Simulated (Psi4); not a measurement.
# BP86/def2-SVPD (density fitting, core potential) run of CsCl (SMILES [Cl][Cs])

What is the energy change on altering one bond length of CsCl at BP86/def2-SVPD (density fitting, core potential)? 

The results are computed with Psi4 1.11.

1 further run of the same task is left out (it didn't finish).

## 1. Starting point

CsCl: 2 atoms, total charge 0, spin state singlet. As SMILES, `[Cl][Cs]`. Geometry: the measured bond length.

Bond lengths: Cl1–Cs2 2.906 Å.

## 2. Energy and one-electron properties at BP86/def2-SVPD (density fitting, core potential)

calc.dat

```
memory 1.6 GB

molecule {
  0 1
  Cl     0.00000000     0.00000000     0.00000000
  Cs     0.00000000     0.00000000     5.49205812
  units au
}

set basis def2-SVPD
set reference rks
set scf_type mem_df

e_tot, wfn = energy("bp86", return_wfn=True)
oeprop(wfn, "MAYER_INDICES", "MULTIPOLE(3)", "NO_OCCUPATIONS")
```

The run is started by

```sh
psi4 -i calc.dat -o calc.out -n 1
```

calc.out:

```text
Psi4 1.11 release

   => Loading Basis Set <=

    Name: DEF2-SVPD
    Role: ORBITAL
    Keyword: BASIS

    !!!  WARNING: ECP capability is in beta. Please check occupations closely.  !!!

         ---------------------------------------------------------
                                   SCF
                              RKS Reference
                        1 Threads,   1525 MiB Core
         ---------------------------------------------------------

  ==> Geometry <==

    Molecular point group: c2v
    Full point group: C_inf_v

    Geometry (in Bohr), charge = 0, multiplicity = 1:

       Center              X                  Y                   Z               Mass
    ------------   -----------------  -----------------  -----------------  -----------------
         CL           0.000000000000     0.000000000000    -4.348041638576    34.968852682000
         CS           0.000000000000     0.000000000000     1.144016481424   132.905451961000

  Running in c2v symmetry.

  Rotational constants: A = ************  B =      0.07209  C =      0.07209 [cm^-1]
  Rotational constants: A = ************  B =   2161.24863  C =   2161.24863 [MHz]
  Nuclear repulsion =   27.858408752600745

  Charge       = 0
  Multiplicity = 1
  Electrons    = 26
  Nalpha       = 13
  Nbeta        = 13

  ==> Algorithm <==

  SCF Algorithm Type is MEM_DF.
  DIIS enabled.
  MOM disabled.
  Fractional occupation disabled.
  Guess Type is SAD.
  Energy threshold   = 1.00e-06
  Density threshold  = 1.00e-06
  Integral threshold = 1.00e-12

  ==> Primary Basis <==

  Basis Set: DEF2-SVPD
    Blend: DEF2-SVPD
    Number of shells: 22
    Number of basis functions: 54
    Number of Cartesian functions: 58
    Spherical Harmonics?: true
    Max angular momentum: 2

  Core potential: DEF2-SVPD
    Number of shells: 4
    Number of ECP primitives: 10
    Number of ECP core electrons: 46
    Max angular momentum: 3

  ==> DFT Potential <==

   => LibXC <=

    Version 7.1.2

   => Composite Functional: BP86 <=

    BP86 GGA Exchange-Correlation Functional

    Deriv               =              1
    GGA                 =           TRUE
    Meta                =          FALSE

    Exchange Hybrid     =          FALSE
    MP2 Hybrid          =          FALSE

   => Exchange Functionals <=

    1.0000     XC_GGA_X_B88

   => Correlation Functionals <=

    1.0000     XC_GGA_C_P86

   => LibXC Density Thresholds  <==

    XC_GGA_C_P86:  1.00E-15
    XC_GGA_X_B88:  1.00E-15

   => Molecular Quadrature <=

    Radial Scheme          =       TREUTLER
    Pruning Scheme         =           NONE
    Nuclear Scheme         =       TREUTLER

    Blocking Scheme        =         OCTREE
    BS radius alpha        =              1
    Pruning alpha          =              1
    Radial Points          =             75
    Spherical Points       =            302
    Total Points           =          44906
    Total Blocks           =            489
    Max Points             =            255
    Max Functions          =             54
    Weights Tolerance      =       1.00E-15

   => Loading Basis Set <=

    Name: (DEF2-SVPD AUX)
    Role: JKFIT
    Keyword: DF_BASIS_SCF

  ==> Integral Setup <==

  DFHelper Memory: AOs need 0.007 GiB; user supplied 1.059 GiB.
  SCF_SUBTYPE=INCORE selected. In-core MEM_DF algorithm will be used.
  Using in-core AOs.

  ==> MemDFJK: Density-Fitted J/K Matrices <==

    J tasked:                   Yes
    K tasked:                    No
    wK tasked:                   No
    Memory [MiB]:              1083
    Algorithm:                 Core
    Schwarz Cutoff:           1E-12
    Mask sparsity (%):       0.3429
    Fitting Condition:        1E-10

   => Auxiliary Basis Set <=

  Basis Set: (DEF2-SVPD AUX)
    Blend: DEF2-UNIVERSAL-JKFIT
    Number of shells: 72
    Number of basis functions: 258
    Number of Cartesian functions: 326
    Spherical Harmonics?: true
    Max angular momentum: 5

  Cached 100.0% of DFT collocation blocks in 0.059 [GiB].

  Minimum eigenvalue in the overlap matrix is 8.5019906419E-03.
  Reciprocal condition number of the overlap matrix is 2.1510055574E-03.
    Using symmetric orthogonalization.

  ==> Pre-Iterations <==

  SCF Guess: Superposition of Atomic Densities via on-the-fly atomic UHF (no occupation information).

   -------------------------
    Irrep   Nso     Nmo
   -------------------------
     A1        26      26
     A2         4       4
     B1        12      12
     B2        12      12
   -------------------------
    Total      54      54
   -------------------------

  ==> Iterations <==

                           Total Energy        Delta E     RMS |[F,P]|

   @DF-RKS iter SAD:  -479.85578489428656   -4.79856e+02   0.00000e+00
   @DF-RKS iter   1:  -480.27566504090009   -4.19880e-01   1.32425e-02 ADIIS/DIIS
   @DF-RKS iter   2:  -478.97977553436351    1.29589e+00   3.83862e-02 ADIIS/DIIS
   @DF-RKS iter   3:  -480.38175186488269   -1.40198e+00   3.52288e-03 ADIIS/DIIS
   @DF-RKS iter   4:  -480.38751114861566   -5.75928e-03   1.24591e-03 ADIIS/DIIS
   @DF-RKS iter   5:  -480.38851297199597   -1.00182e-03   3.26059e-04 ADIIS/DIIS
   @DF-RKS iter   6:  -480.38858866516034   -7.56932e-05   6.77254e-05 DIIS
   @DF-RKS iter   7:  -480.38859177665790   -3.11150e-06   5.84561e-06 DIIS
   @DF-RKS iter   8:  -480.38859180686563   -3.02077e-08   1.74232e-06 DIIS
   @DF-RKS iter   9:  -480.38859180894133   -2.07569e-09   5.08201e-08 DIIS
  Energy and wave function converged.

  ==> Post-Iterations <==

   Electrons on quadrature grid:
      Ntotal   =   26.0000122161 ; deviation = 1.222e-05

    Orbital Energies [Eh]
    ---------------------

    Doubly Occupied:

       1A1  -100.574018     2A1    -9.054901     3A1    -6.878571
       1B1    -6.878330     1B2    -6.878330     4A1    -0.994626
       5A1    -0.605167     2B1    -0.503296     2B2    -0.503296
       6A1    -0.488884     7A1    -0.180478     3B1    -0.177874
       3B2    -0.177874

    Virtual:

       8A1    -0.053796     4B2    -0.007815     4B1    -0.007815
       9A1    -0.005143     5B2     0.008254     5B1     0.008254
      10A1     0.008631    11A1     0.019213     1A2     0.019220
      12A1     0.023161     6B2     0.038129     6B1     0.038129
      13A1     0.049284     7B1     0.129549     7B2     0.129549
      14A1     0.134630     2A2     0.134644    15A1     0.140151
      16A1     0.159936     8B1     0.169535     8B2     0.169535
      17A1     0.176163     9B1     0.235411     9B2     0.235411
      18A1     0.266439     3A2     0.266439    19A1     0.299739
      10B2     0.361195    10B1     0.361195    20A1     0.414562
      21A1     0.624147    22A1     0.870788     4A2     1.003207
      23A1     1.003348    11B1     1.026333    11B2     1.026333
      24A1     1.053484    12B2     1.084912    12B1     1.084912
      25A1     1.231489    26A1    20.029002

    Final Occupation by Irrep:
             A1    A2    B1    B2
    DOCC [     7,    0,    3,    3 ]
    NA   [     7,    0,    3,    3 ]
    NB   [     7,    0,    3,    3 ]

  @DF-RKS Final Energy:  -480.38859180894133

   => Energetics <=

    Nuclear Repulsion Energy =             27.8584087526007451
    One-Electron Energy =                -726.2999600531132955
    Two-Electron Energy =                 249.6382283702514826
    DFT Exchange-Correlation Energy =     -31.5852688786802567
    Empirical Dispersion Energy =           0.0000000000000000
    VV10 Nonlocal Energy =                  0.0000000000000000
    Total Energy =                       -480.3885918089413281

Computation Completed

Properties will be evaluated at   0.000000,   0.000000,   0.000000 [a0]

Properties computed using the SCF density matrix

 Multipole Moments:

 ------------------------------------------------------------------------------------
     Multipole            Electronic (a.u.)      Nuclear  (a.u.)        Total (a.u.)
 ------------------------------------------------------------------------------------

 L = 1.  Multiply by 2.5417464519 to convert [e a0] to [Debye]
 Dipole X            :          0.0000000            0.0000000            0.0000000
 Dipole Y            :          0.0000000            0.0000000            0.0000000
 Dipole Z            :         67.6493112          -63.6205595            4.0287516
 Magnitude           :                                                    4.0287516

 ------------------------------------------------------------------------------------

	total time  =          2 seconds =       0.03 minutes

Properties will be evaluated at   0.000000,   0.000000,   0.000000 [a0]
OEProp: No title given, name of density matrix used for the following properties is 'SCF density'

 Multipole Moments:

 ------------------------------------------------------------------------------------
     Multipole            Electronic (a.u.)      Nuclear  (a.u.)        Total (a.u.)
 ------------------------------------------------------------------------------------

 L = 1.  Multiply by 2.5417464519 to convert [e a0] to [Debye]
 Dipole X            :          0.0000000            0.0000000            0.0000000
 Dipole Y            :          0.0000000            0.0000000            0.0000000
 Dipole Z            :         67.6493112          -63.6205595            4.0287516
 Magnitude           :                                                    4.0287516

 L = 2.  Multiply by 1.3450342976 to convert [e a0^2] to [Debye ang]
 Quadrupole XX       :        -24.8994371            0.0000000          -24.8994371
 Quadrupole XY       :          0.0000000            0.0000000            0.0000000
 Quadrupole XZ       :          0.0000000            0.0000000            0.0000000
 Quadrupole YY       :        -24.8994371            0.0000000          -24.8994371
 Quadrupole YZ       :          0.0000000            0.0000000            0.0000000
 Quadrupole ZZ       :       -371.7575059          333.1718869          -38.5856189
 Traceless XX        :        115.6193562         -111.0572956            4.5620606
 Traceless YY        :        115.6193562         -111.0572956            4.5620606
 Traceless ZZ        :       -231.2387125          222.1145913           -9.1241212

 L = 3.  Multiply by 0.7117614979 to convert [e a0^3] to [Debye ang^2]
 Octupole XXX        :          0.0000000            0.0000000            0.0000000
 Octupole XXY        :          0.0000000            0.0000000            0.0000000
 Octupole XXZ        :         36.8692103            0.0000000           36.8692103
 Octupole XYY        :          0.0000000            0.0000000            0.0000000
 Octupole XYZ        :          0.0000000            0.0000000            0.0000000
 Octupole XZZ        :          0.0000000            0.0000000            0.0000000
 Octupole YYY        :          0.0000000            0.0000000            0.0000000
 Octupole YYZ        :         36.8692103            0.0000000           36.8692103
 Octupole YZZ        :          0.0000000            0.0000000            0.0000000
 Octupole ZZZ        :       1539.5187020        -1383.9544857          155.5642163

 ------------------------------------------------------------------------------------

  Mayer Bond Indices:

  Irrep: 1 Size: 2 x 2

                 1                   2

    1     0.00000000000000     0.32619183748520
    2     0.32619183748520     0.00000000000000

  Atomic Valences:

 #  #
 Irrep: 1
      1:    0.326191837485205
      2:    0.326191837485205

  Natural Orbital Occupations:

  Total Occupations:
  HONO-2 :    6 A1    2.000
  HONO-1 :    3 B1    2.000
  HONO-0 :    7 A1    2.000
  LUNO+0 :    8 A1    0.000
  LUNO+1 :    9 A1    0.000
  LUNO+2 :    4 B1    0.000
  LUNO+3 :    4 B2    0.000

    Psi4 run time: 0:00:02.11
```

Wall time 3.6 s (1 thread of Intel Xeon Platinum 8259CL at 2.50GHz (Skylake/Cascade Lake), shared host); peak memory 0.26 GiB.

[end of part 1 of 2]
